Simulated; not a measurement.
# TlBr3: one candidate structure

Aim: relax TlBr3 from this start, A15 type (Pm-3n, No. 223), and see where it ends.

Computed with an electronic-structure code (DFT r2SCAN, scalar-relativistic, plane waves, PAW, unless a step's input says otherwise).

## (1) The starting structure

Symmetry: Pm-3n, No. 223, cubic system. Conventional cell: a = 7.270 Å, b = 7.270 Å, c = 7.270 Å, α = 90.00°, β = 90.00°, γ = 90.00°. Around Tl (site symmetry m-3) lie 12 Br at 4.06 Å. Around Br (site symmetry -4m2) lie 2 Br at 3.63 Å and 4 Tl at 4.06 Å.

As a file:

```cif
data_structure
_symmetry_space_group_name_H-M 'Pm-3n'
_symmetry_Int_Tables_number 223
_cell_length_a 7.2695
_cell_length_b 7.2695
_cell_length_c 7.2695
_cell_angle_alpha 90.000
_cell_angle_beta 90.000
_cell_angle_gamma 90.000
_cell_volume 384.17
loop_
_atom_site_label
_atom_site_type_symbol
_atom_site_symmetry_multiplicity
_atom_site_Wyckoff_symbol
_atom_site_fract_x
_atom_site_fract_y
_atom_site_fract_z
_atom_site_occupancy
Tl1 Tl 2 a 0.00000 0.00000 0.00000 1
Br1 Br 6 c 0.00000 0.50000 0.25000 1
```

(A quick probe on a coarse mesh, which set the mesh and smearing, is not shown.)

## (3) Relaxing cell and atoms

input.yaml reads:

```yaml
crystal:
  lattice:
    - [7.2695353382, 0.0, 0.0]
    - [0.0, 7.2695353382, 0.0]
    - [0.0, 0.0, 7.2695353382]
  atoms:
    - { symbol: Tl, position: [0.0, 0.0, 0.0] }
    - { symbol: Tl, position: [0.5, 0.5, 0.5] }
    - { symbol: Br, position: [0.0, 0.5, 0.25] }
    - { symbol: Br, position: [0.0, 0.5, 0.75] }
    - { symbol: Br, position: [0.25, 0.0, 0.5] }
    - { symbol: Br, position: [0.75, 0.0, 0.5] }
    - { symbol: Br, position: [0.5, 0.75, 0.0] }
    - { symbol: Br, position: [0.5, 0.25, 0.0] }
basis:
  ecutwfc: 500
kpoints:
  mp_grid: { grid: [6, 6, 6] }
hamiltonian:
  xc: r2scan
scf:
  occupations: { method: gaussian, width: 0.1 }
output:
  forces: true
  stress: true
  eigenvalues: true
  write_density: true
  write_potential: true
  elf: true
  volumetric_format: npy
relax:
  adjacent_minimum: "off"
  f_tol: 0.01
  max_steps: 80
  cell: { stress_tol: 0.05 }
```

On the command line:

```
> dft run input.yaml --threads 1 --pin off --max-ram 2560MiB --backend cpu --events-out ev --progress --plain --runs-dir out
```

Further runs follow: second relaxation.

Q: Predict the outcome of this session.

As calculated:

Formation energies count from the elements, computed with the same settings in runs not shown here.

```
                          quantity                                                                      value
                              cell  a = 6.082 Å, b = 6.082 Å, c = 6.082 Å, α = 90.00°, β = 90.00°, γ = 90.00°
                       space group                                                            Pm-3n (No. 223)
                            volume                                                              28.13 Å³/atom
                   gap on the mesh                                                               none (metal)
formation energy from the elements                                                             -0.313 eV/atom
```

The space group stayed Pm-3n, and from the first guess the volume went from 48.02 to 28.13 Å³/atom. With -0.31 eV/atom it lies under the elements, which doesn't yet make it stable against other compounds of them. Spin-orbit coupling is left out for Tl.

Wall times with 8 atoms in the input: r2SCAN single point, 24 s; r2SCAN cell relaxation (2 runs), 40 s to 6.4 min each. They ran on one thread of Intel Xeon Platinum 8488C (Sapphire Rapids). This isn't a like-for-like benchmark. The hosts were shared with other jobs. The program was a development build.
